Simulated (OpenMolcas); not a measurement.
# One shape, several levels: MgBrCl (SMILES [Cl][Mg][Br])

Aim: a comparison of 4 runs (HF/ANO-RCC-MB, CASSCF(6,6)/ANO-RCC-VDZP, MC-PDFT[ftPBE](6,6)/ANO-RCC-VDZP, MC-PDFT[tOreLYP](6,6)/ANO-RCC-VDZP) of MgBrCl. 

The results are computed with OpenMolcas 26.06.

## 1. Starting point

MgBrCl has 3 atoms, charge 0, and is taken as a singlet. SMILES: `[Cl][Mg][Br]`. Geometry: relaxed at PBE0-D4/def2-TZVP.

Bond lengths: Cl1–Mg2 2.170 Å, Mg2–Br3 2.318 Å. Angles: Cl1–Mg2–Br3 179.8°.

## 2. A single-point energy at HF/ANO-RCC-MB (DKH2) (run 1)

Input file step1.input:

```
&GATEWAY
  BasisSet
  Cl.ANO-RCC-MB....
  Cl1 0.860600 1.907700 0.671400 angstrom
  End of Basis
  BasisSet
  Mg.ANO-RCC-MB....
  Mg2 0.013600 0.022500 0.010200 angstrom
  End of Basis
  BasisSet
  Br.ANO-RCC-MB....
  Br3 -0.885000 -1.995100 -0.694800 angstrom
  End of Basis

&SEWARD
  Relativistic=R02E00

&SCF
  PrOrbitals=1 2
```

Run with:

```
$ export MOLCAS_MEM=1860
$ pymolcas step1.input > step1.log
```

The program printed:

```text
--- Start Module: gateway ---
[...]
--- Stop Module: gateway /rc=_RC_ALL_IS_WELL_ ---
--- Start Module: seward ---
[...]
      Basis functions           36
--- Stop Module: seward /rc=_RC_ALL_IS_WELL_ ---
[...]
--- Start Module: scf ---
[...]
       Convergence after   8 Iterations
[...]
::    Total SCF energy                              -3265.2606309231
[...]
      Total spin, S                                     0.0000000000
[...]
      Total electronic charge=   64.000000
      Total            charge=   -0.000000
[...]
      Dipole Moment (debye):
      Origin of the operator (angstrom)=   -0.2859   -0.6542   -0.2256
                   X= -7.8354E-02               Y= -1.2603E-01               Z= -5.1469E-02           Total=  1.5707E-01
      Quadrupole Moment (debye*angstrom):
[...]
--- Stop Module: scf /rc=_RC_ALL_IS_WELL_ ---
[...]
```

Wall time 3.3 s (1 thread of Arm Neoverse V1, shared host); peak memory 0.42 GiB.

## 3. The energy at CASSCF(6,6)/ANO-RCC-VDZP (DKH2) (run 2)

Input file step2.inp:

```
* BrClMg CASSCF
&GATEWAY
BasisSet
Cl.ANO-RCC-MB....
Cl1 0.860600 1.907700 0.671400 angstrom
End of Basis
BasisSet
Mg.ANO-RCC-MB....
Mg2 0.013600 0.022500 0.010200 angstrom
End of Basis
BasisSet
Br.ANO-RCC-MB....
Br3 -0.885000 -1.995100 -0.694800 angstrom
End of Basis
&SEWARD
Relativistic=R02E00
&RASSCF
FileOrb=$CurrDir/step1.ScfOrb
Alter=4
1 25 30
1 27 31
1 28 32
1 34 36
Spin=1
Nactel=6 0 0
Inactive=29
Ras2=6
OrbListing=Nothing
>>> COPY $Project.RunFile RUNFIL1
>>> COPY $Project.RasOrb INPORB
&GATEWAY
BasisSet
Cl.ANO-RCC-VDZP....
Cl1 0.860600 1.907700 0.671400 angstrom
End of Basis
BasisSet
Mg.ANO-RCC-VDZP....
Mg2 0.013600 0.022500 0.010200 angstrom
End of Basis
BasisSet
Br.ANO-RCC-VDZP....
Br3 -0.885000 -1.995100 -0.694800 angstrom
End of Basis
&SEWARD
Relativistic=R02E00
>>> COPY $Project.RunFile RUNFIL2
&EXPBAS
&RASSCF
FileOrb=$Project.ExpOrb
Spin=1
Nactel=6 0 0
Inactive=29
Ras2=6
OrbListing=Nothing
```

Run with:

```
$ export MOLCAS_MEM=1860
$ pymolcas step2.inp > step2.log
```

The program printed:

```text
--- Start Module: gateway ---
[...]
--- Stop Module: gateway /rc=_RC_ALL_IS_WELL_ ---
[...]
      Basis functions           36
[...]
      Number of active orbitals                  6
[...]
      Spin quantum number                      0.0
[...]
      Active orbitals                            6
[...]
      Number of CSFs                           175
[...]
      Number of root(s) required                 1
[...]
      Convergence after 31 iterations
[...]
      printout of CI-coefficients larger than  0.05 for root  1
      energy=   -3265.271860
      conf/sym  111111     Coeff  Weight
             1  222000  -0.99287 0.98578
            11  220200   0.05210 0.00271
            18  2udud0  -0.05473 0.00300
      Natural orbitals and occupation numbers for root  1
      sym 1:   1.994364   1.989347   1.987505   0.017229   0.005906   0.005649
      ************************************************************************************************************************
      *                                                    Final results                                                     *
[...]
::    RASSCF root number  1 Total energy:  -3265.27186015
[...]
      Basis functions           63
[...]
--- Start Module: expbas ---
[...]
--- Stop Module: expbas /rc=_RC_ALL_IS_WELL_ ---
--- Start Module: rasscf ---
[...]
      Convergence after 31 iterations
[...]
      Natural orbitals and occupation numbers for root  1
      sym 1:   1.982795   1.989176   1.984047   0.010681   0.016825   0.016475
      ************************************************************************************************************************
      *                                                    Final results                                                     *
[...]
::    RASSCF root number  1 Total energy:  -3265.35324414
[...]
      Total electronic charge=   64.000000
      Total            charge=   -0.000000
[...]
      Dipole Moment (debye):
      Origin of the operator (angstrom)=   -0.2859   -0.6542   -0.2256
                   X= -1.6575E-01               Y= -3.2609E-01               Z= -1.2080E-01           Total=  3.8523E-01
      Quadrupole Moment (debye*angstrom):
[...]
--- Stop Module: rasscf /rc=_RC_ALL_IS_WELL_ ---
[...]
```

It took 14 s on 1 thread of Arm Neoverse V1, shared host; peak memory 0.42 GiB.

Run 7 isn't shown in full; the table further down has it.

## 4. A single-point energy at MC-PDFT[tOreLYP](6,6)/ANO-RCC-VDZP (DKH2) (run 17)

Input file step17.inp:

```
&GATEWAY
BasisSet
Cl.ANO-RCC-VDZP....
Cl1 0.860600 1.907700 0.671400 angstrom
End of Basis
BasisSet
Mg.ANO-RCC-VDZP....
Mg2 0.013600 0.022500 0.010200 angstrom
End of Basis
BasisSet
Br.ANO-RCC-VDZP....
Br3 -0.885000 -1.995100 -0.694800 angstrom
End of Basis
&SEWARD
Relativistic=R02E00
GridInput
Grid=UltraFine
End of Grid
&RASSCF
FileOrb=$CurrDir/step2.RasOrb
Spin=1
Nactel=6 0 0
Inactive=29
Ras2=6
OrbListing=Nothing
&MCPDFT
KSDFT=T:OreLYP
```

Run with:

```
$ export MOLCAS_MEM=1860
$ pymolcas step17.inp > step17.log
```

The program printed:

```text
--- Start Module: gateway ---
[...]
--- Stop Module: gateway /rc=_RC_ALL_IS_WELL_ ---
[...]
      Basis functions           63
[...]
--- Start Module: rasscf ---
[...]
      Number of active orbitals                  6
[...]
      Spin quantum number                      0.0
[...]
      Active orbitals                            6
[...]
      Number of CSFs                           175
[...]
      Number of root(s) required                 1
[...]
      Convergence after  4 iterations
[...]
      printout of CI-coefficients larger than  0.05 for root  1
      energy=   -3265.353244
      conf/sym  111111     Coeff  Weight
             1  222000  -0.98903 0.97819
            29  202200   0.06796 0.00462
            52  u2u0dd  -0.08223 0.00676
      Natural orbitals and occupation numbers for root  1
      sym 1:   1.982795   1.989176   1.984047   0.010682   0.016825   0.016475
      ************************************************************************************************************************
      *                                                    Final results                                                     *
[...]
::    RASSCF root number  1 Total energy:  -3265.35324414
[...]
      Total electronic charge=   64.000000
      Total            charge=   -0.000000
[...]
      Dipole Moment (debye):
      Origin of the operator (angstrom)=   -0.2859   -0.6542   -0.2256
                   X= -1.6574E-01               Y= -3.2609E-01               Z= -1.2080E-01           Total=  3.8522E-01
      Quadrupole Moment (debye*angstrom):
[...]
--- Stop Module: rasscf /rc=_RC_ALL_IS_WELL_ ---
[...]
--- Start Module: mcpdft ---
[...]
 ###    WARNING: Deprecation warning: KSDF should be replaced                ###
 ###    with FUNC keyword                                                    ###
 ###############################################################################
[...]
::    MCPDFT root number  1 Total energy:  -3268.90712951
--- Stop Module: mcpdft /rc=_RC_ALL_IS_WELL_ ---
[...]
```

It took 8.4 s on 1 thread of Arm Neoverse V1, shared host; peak memory 0.42 GiB.

## 5. The series

| run | level | active rule | inactive | number of roots | energy (Eh) | dipole moment (D) of the reference | wall time |
| --- | --- | --- | --- | --- | --- | --- | --- |
| 1 | HF/ANO-RCC-MB (DKH2) | – | – | – | -3265.260631 | 0.16 | 3.3 s |
| 2 | CASSCF(6,6)/ANO-RCC-VDZP (DKH2) | bond pair | 29 | 1 | -3265.353244 | 0.39 | 14 s |
| 7 | MC-PDFT[ftPBE](6,6)/ANO-RCC-VDZP (DKH2) | bond pair | 29 | 1 | -3268.074789 | 0.39 | 7.5 s |
| 17 | MC-PDFT[tOreLYP](6,6)/ANO-RCC-VDZP (DKH2) | bond pair | 29 | 1 | -3268.907130 | 0.39 | 8.4 s |

## 6. Outcome

| quantity | value |
| --- | --- |
| run 17, MC-PDFT[tOreLYP](6,6)/ANO-RCC-VDZP: total energy | -3268.90713 Eh |
| run 17, MC-PDFT[tOreLYP](6,6)/ANO-RCC-VDZP: dipole moment (CASSCF density) | 0.39 D |

**Reading.** In run 1 the basis is minimal, so dipoles, gaps and forces are rough. All runs together took 33 s, the longest 14 s.
